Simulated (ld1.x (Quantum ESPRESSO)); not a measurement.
# An ultrasoft potential for Tb, from input to tests, part 2 of 2

Aim: build the potential from the settings below, then test how well it stands in for the atom: other configurations, scattering, ghost states and the plane-wave cutoff that it needs.

ld1.x (Quantum ESPRESSO) 7.5; PBE, scalar-relativistic. The steps go on from the part before.

### Step 3. Transferability test

The input, Tb.test.in:

```
 &input
   title='Tb', zed=65., rel=1, dft='PBE', iswitch=2,
   config='[Xe] 4f8 5d1 6s2 6p0'
 /
 &test
   file_pseudo='Tb.UPF', nconf=8,
   configts(1)='4f8 5s2 5p6 5d1 6s2 6p0',
   configts(2)='4f9 5s2 5p6 5d0 6s2 6p0',
   configts(3)='4f9 5s2 5p6 5d0 6s1 6p0',
   configts(4)='4f9 5s2 5p6 5d0 6s0 6p0',
   configts(5)='4f9 5s2 5p6 5d1 6s1 6p0',
   configts(6)='4f9 5s2 5p6 5d0.5 6s1.5 6p0',
   configts(7)='4f9 5s1 5p6 5d0 6s2 6p0',
   configts(8)='4f9 5s2 5p6 5d0 6s0 6p1'
 /
```

Command:

```sh
$ ld1.x < Tb.test.in > Tb.test.out
```

Tb.test.out, the pseudopotential blocks:

```text
     ---------------------- Testing the pseudopotential ----------------------

     Tb
     scalar relativistic calculation

     atomic number is 65.00   valence charge is 19.00
     dft =PBE   lsd =0 sic =0 latt =0  beta=0.20 tr2=1.0E-14
     mesh =1263 r(mesh) =  99.54529 xmin = -7.00 dx = 0.01250

     n l     nl             e AE (Ry)        e PS (Ry)    De AE-PS (Ry)
     4 3     4F   1( 8.00)       -0.65926       -0.65921       -0.00005
     1 0     5S   1( 2.00)       -3.76855       -3.76851       -0.00004
     2 1     5P   1( 6.00)       -2.04978       -2.04975       -0.00003
     3 2     5D   1( 1.00)       -0.17811       -0.17810       -0.00001
     2 0     6S   1( 2.00)       -0.30826       -0.30825       -0.00001
     3 1     6P   1( 0.00)       -0.09790       -0.09789       -0.00000

     eps = 2.2E-16  iter =  6

     Etot =  -23417.588581 Ry,  -11708.794291 Ha, -318612.523920 eV
     Etotps =  -260.979660 Ry,    -130.489830 Ha,   -3550.809164 eV

     Ekin =     167.566960 Ry,      83.783480 Ha,    2279.864642 eV
     Encl =    -550.246787 Ry,    -275.123393 Ha,   -7486.488919 eV
     Ehrt =     243.270823 Ry,     121.635411 Ha,    3309.868161 eV
     Ecxc =     -27.038391 Ry,     -13.519196 Ha,    -367.876054 eV
     Epseu=     -94.532265 Ry,     -47.266133 Ha,   -1286.176993 eV

     ---------------------- End of pseudopotential test ----------------------

     ---------------------- Testing the pseudopotential ----------------------

     Tb
     [...]
     n l     nl             e AE (Ry)        e PS (Ry)    De AE-PS (Ry)
     4 3     4F   1( 9.00)       -0.22265       -0.22308        0.00043
     1 0     5S   1( 2.00)       -3.48997       -3.48980       -0.00017
     2 1     5P   1( 6.00)       -1.82491       -1.82625        0.00134
     3 2     5D   1( 0.00)       -0.09556       -0.09715        0.00159
     2 0     6S   1( 2.00)       -0.27228       -0.27253        0.00025
     3 1     6P   1( 0.00)       -0.08613       -0.08608       -0.00005

     eps = 5.6E-15  iter = 20

     Etot =  -23417.890058 Ry,  -11708.945029 Ha, -318616.625721 eV
     Etotps =  -261.277759 Ry,    -130.638880 Ha,   -3554.865014 eV
     dEtot_ae =      -0.301477 Ry
     dEtot_ps =      -0.298099 Ry,   Delta E=      -0.003377 Ry

     [...]
     ---------------------- End of pseudopotential test ----------------------

     ---------------------- Testing the pseudopotential ----------------------

     Tb
     [...]
     n l     nl             e AE (Ry)        e PS (Ry)    De AE-PS (Ry)
     4 3     4F   1( 9.00)       -0.68946       -0.68946        0.00001
     1 0     5S   1( 2.00)       -3.96157       -3.96112       -0.00044
     2 1     5P   1( 6.00)       -2.29533       -2.29663        0.00130
     3 2     5D   1( 0.00)       -0.51132       -0.51335        0.00203
     2 0     6S   1( 1.00)       -0.64230       -0.64259        0.00029
     3 1     6P   1( 0.00)       -0.39677       -0.39680        0.00003

     eps = 6.8E-15  iter = 16

     Etot =  -23417.437082 Ry,  -11708.718541 Ha, -318610.462666 eV
     Etotps =  -260.824306 Ry,    -130.412153 Ha,   -3548.695469 eV
     dEtot_ae =       0.151499 Ry
     dEtot_ps =       0.155354 Ry,   Delta E=      -0.003854 Ry

     [...]
     ---------------------- End of pseudopotential test ----------------------

     ---------------------- Testing the pseudopotential ----------------------

     Tb
     [...]
     n l     nl             e AE (Ry)        e PS (Ry)    De AE-PS (Ry)
     4 3     4F   1( 9.00)       -1.23653       -1.23556       -0.00096
     1 0     5S   1( 2.00)       -4.51437       -4.51315       -0.00123
     2 1     5P   1( 6.00)       -2.84375       -2.84468        0.00093
     3 2     5D   1( 0.00)       -0.99868       -1.00085        0.00217
     2 0     6S   1( 0.00)       -1.05344       -1.05362        0.00018
     3 1     6P   1( 0.00)       -0.73916       -0.73933        0.00017

     eps = 3.4E-15  iter = 12

     Etot =  -23416.590081 Ry,  -11708.295041 Ha, -318598.938631 eV
     Etotps =  -259.976754 Ry,    -129.988377 Ha,   -3537.163936 eV
     dEtot_ae =       0.998500 Ry
     dEtot_ps =       1.002906 Ry,   Delta E=      -0.004405 Ry

     [...]
     ---------------------- End of pseudopotential test ----------------------

     ---------------------- Testing the pseudopotential ----------------------

     Tb
     [...]
     n l     nl             e AE (Ry)        e PS (Ry)    De AE-PS (Ry)
     4 3     4F   1( 9.00)       -0.16516       -0.16525        0.00010
     1 0     5S   1( 2.00)       -3.42622       -3.42436       -0.00186
     2 1     5P   1( 6.00)       -1.76618       -1.76621        0.00003
     3 2     5D   1( 1.00)       -0.06939       -0.07011        0.00072
     2 0     6S   1( 1.00)       -0.25509       -0.25476       -0.00033
     3 1     6P   1( 0.00)       -0.08227       -0.08186       -0.00041

     eps = 7.6E-15  iter = 25

     Etot =  -23417.708250 Ry,  -11708.854125 Ha, -318614.152090 eV
     Etotps =  -261.096965 Ry,    -130.548482 Ha,   -3552.405180 eV
     dEtot_ae =      -0.119668 Ry
     dEtot_ps =      -0.117305 Ry,   Delta E=      -0.002363 Ry

     [...]
     ---------------------- End of pseudopotential test ----------------------

     ---------------------- Testing the pseudopotential ----------------------

     Tb
     [...]
     n l     nl             e AE (Ry)        e PS (Ry)    De AE-PS (Ry)
     4 3     4F   1( 9.00)       -0.18834       -0.18863        0.00029
     1 0     5S   1( 2.00)       -3.45231       -3.45130       -0.00102
     2 1     5P   1( 6.00)       -1.79003       -1.79073        0.00069
     3 2     5D   1( 0.50)       -0.07886       -0.08000        0.00115
     2 0     6S   1( 1.50)       -0.26123       -0.26119       -0.00004
     3 1     6P   1( 0.00)       -0.08257       -0.08234       -0.00023

     eps = 2.8E-15  iter = 21

     Etot =  -23417.800269 Ry,  -11708.900135 Ha, -318615.404078 eV
     Etotps =  -261.188505 Ry,    -130.594253 Ha,   -3553.650649 eV
     dEtot_ae =      -0.211688 Ry
     dEtot_ps =      -0.208845 Ry,   Delta E=      -0.002842 Ry

     [...]
     ---------------------- End of pseudopotential test ----------------------

     ---------------------- Testing the pseudopotential ----------------------

     Tb
     [...]
     n l     nl             e AE (Ry)        e PS (Ry)    De AE-PS (Ry)
     4 3     4F   1( 9.00)       -1.12007       -1.12070        0.00064
     1 0     5S   1( 1.00)       -4.36382       -4.35974       -0.00409
     2 1     5P   1( 6.00)       -2.65281       -2.65223       -0.00057
     3 2     5D   1( 0.00)       -0.72211       -0.72459        0.00248
     2 0     6S   1( 2.00)       -0.75885       -0.75869       -0.00016
     3 1     6P   1( 0.00)       -0.46987       -0.46993        0.00006

     eps = 7.5E-15  iter = 14

     Etot =  -23413.977950 Ry,  -11706.988975 Ha, -318563.398776 eV
     Etotps =  -257.364870 Ry,    -128.682435 Ha,   -3501.627441 eV
     dEtot_ae =       3.610631 Ry
     dEtot_ps =       3.614790 Ry,   Delta E=      -0.004159 Ry

     [...]
     ---------------------- End of pseudopotential test ----------------------

     ---------------------- Testing the pseudopotential ----------------------

     Tb
     [...]
     n l     nl             e AE (Ry)        e PS (Ry)    De AE-PS (Ry)
     4 3     4F   1( 9.00)       -0.78596       -0.78512       -0.00085
     1 0     5S   1( 2.00)       -4.06137       -4.06031       -0.00105
     2 1     5P   1( 6.00)       -2.39304       -2.39402        0.00098
     3 2     5D   1( 0.00)       -0.58532       -0.58728        0.00197
     2 0     6S   1( 0.00)       -0.69782       -0.69798        0.00016
     3 1     6P   1( 1.00)       -0.44853       -0.44851       -0.00002

     eps = 2.7E-15  iter = 16

     Etot =  -23417.189516 Ry,  -11708.594758 Ha, -318607.094359 eV
     Etotps =  -260.576447 Ry,    -130.288224 Ha,   -3545.323177 eV
     dEtot_ae =       0.399065 Ry
     dEtot_ps =       0.403213 Ry,   Delta E=      -0.004147 Ry

     [...]
     ---------------------- End of pseudopotential test ----------------------
```

The tests as a table, with energies relative to 4f8 5s2 5p6 5d1 6s2 6p0.

| valence configuration | charge | ΔE all-electron (eV) | error AE − PS (meV) |
| --- | --- | --- | --- |
| 4f9 5s2 5p6 5d0 6s2 6p0 | 0 | -4.102 | -46 |
| 4f9 5s2 5p6 5d0 6s1 6p0 | +1 | 2.061 | -52 |
| 4f9 5s2 5p6 5d0 6s0 6p0 | +2 | 13.585 | -60 |
| 4f9 5s2 5p6 5d1 6s1 6p0 | 0 | -1.628 | -32 |
| 4f9 5s2 5p6 5d0.5 6s1.5 6p0 | 0 | -2.880 | -39 |
| 4f9 5s1 5p6 5d0 6s2 6p0 | +1 | 49.125 | -57 |
| 4f9 5s2 5p6 5d0 6s0 6p1 | +1 | 5.430 | -56 |

### Step 4. Does it scatter like the atom?

Taken from the files of the generation run. The phase is arctan(r·u′/u) with u = r·R, unwrapped, with energies in Ry. A pole is an energy at which the radial function vanishes at the test radius. The pseudo phase is shifted by a multiple of π to meet the all-electron one at the reference energy. Levels narrower than the energy grid can be missing from the poles. Left out: p, where the overlap operator is not positive , so their phases aren't trusted. The last column is the largest difference on the grid between −1 and +1 Ry.

```tsv
channel	radius (bohr)	reference (Ry)	poles AE	poles PS	window around the reference with phases within 0.05 rad (Ry)	largest difference near zero (rad)
s	3.14	-0.31	-3.75, 1.70	-3.75, 1.66	below 3.0	0.002
d	3.14	-0.18	0.37, 4.98	0.36, 4.98	below 2.2	0.003
f	3.14	-0.66	-0.64, 2.92	-0.64, 2.92	below 5.0	0.000
```

Phases (rad) along the scan:

| E (Ry) | d AE | d PS | s AE | s PS |
| --- | --- | --- | --- | --- |
| -6.00 | 1.439 | 1.439 | 1.430 | 1.430 |
| -5.48 | 1.433 | 1.433 | 1.421 | 1.421 |
| -4.96 | 1.425 | 1.425 | 1.411 | 1.411 |
| -4.44 | 1.417 | 1.417 | 1.396 | 1.396 |
| -3.92 | 1.406 | 1.406 | 1.342 | 1.342 |
| -3.40 | 1.393 | 1.393 | -1.747 | -1.747 |
| -2.88 | 1.377 | 1.376 | -1.779 | -1.779 |
| -2.36 | 1.353 | 1.353 | -1.812 | -1.813 |
| -1.84 | 1.319 | 1.318 | -1.862 | -1.862 |
| -1.32 | 1.258 | 1.257 | -1.948 | -1.948 |
| -0.80 | 1.101 | 1.100 | -2.151 | -2.151 |
| -0.28 | -0.145 | -0.146 | -2.929 | -2.929 |
| 0.24 | -1.504 | -1.506 | -4.189 | -4.190 |
| 0.76 | -1.702 | -1.704 | -4.527 | -4.529 |
| 1.28 | -1.846 | -1.852 | -4.652 | -4.656 |
| 1.80 | -2.117 | -2.135 | -4.724 | -4.731 |
| 2.32 | -3.180 | -3.237 | -4.779 | -4.793 |
| 2.84 | -4.245 | -4.256 | -4.835 | -4.867 |
| 3.36 | -4.502 | -4.504 | -4.907 | -5.014 |
| 3.88 | -4.605 | -4.606 | -5.034 | -5.894 |
| 4.40 | -4.665 | -4.665 | -5.393 | -7.554 |
| 4.92 | -4.708 | -4.708 | -6.755 | -7.767 |

### Step 5. Cutoff and ghost test in a Bessel basis

A separate test, outside the generator: the pseudo-atom's Hamiltonian at the reference potential is diagonalised in spherical Bessel functions j_l(qr) that vanish at 20 bohr, with q² up to the cutoff.

No cutoffs are read. The overlap operator is not positive in p (lowest eigenvalue -0.006), so the test is not defined there. The ghost test is not conclusive.

### Step 6. Outcome

The summary covers parts 1 to 2.

| quantity | value |
| --- | --- |
| cutoffs | not determined |
| bound ghosts | not determined |
| largest test error (AE − PS) | -60 meV, for 4f9 5s2 5p6 5d0 6s0 6p0 |
| largest phase difference near zero energy, channels read | 0.003 rad |
| lowest eigenvalue of the overlap (Bessel basis) | -0.006 (p) |
| density cutoff estimated by the generator | 816 Ry |

The overlap operator is not positive definite in p, so a plane-wave run would break down once the basis is large enough. By total energies transferability is fair: the largest error is 60 meV on 13.6 eV, for 4f9 5s2 5p6 5d0 6s0 6p0. No cutoffs are read. Ghosts could not be judged. Near zero energy the phases of the channels with partial waves that could be evaluated agree within 0.003 rad. All of this concerns the isolated atom, not yet a solid.

Time and hardware: the run behind this needed 3.3 s on one thread of Intel Xeon 6975P-C. The machine was shared with other jobs.
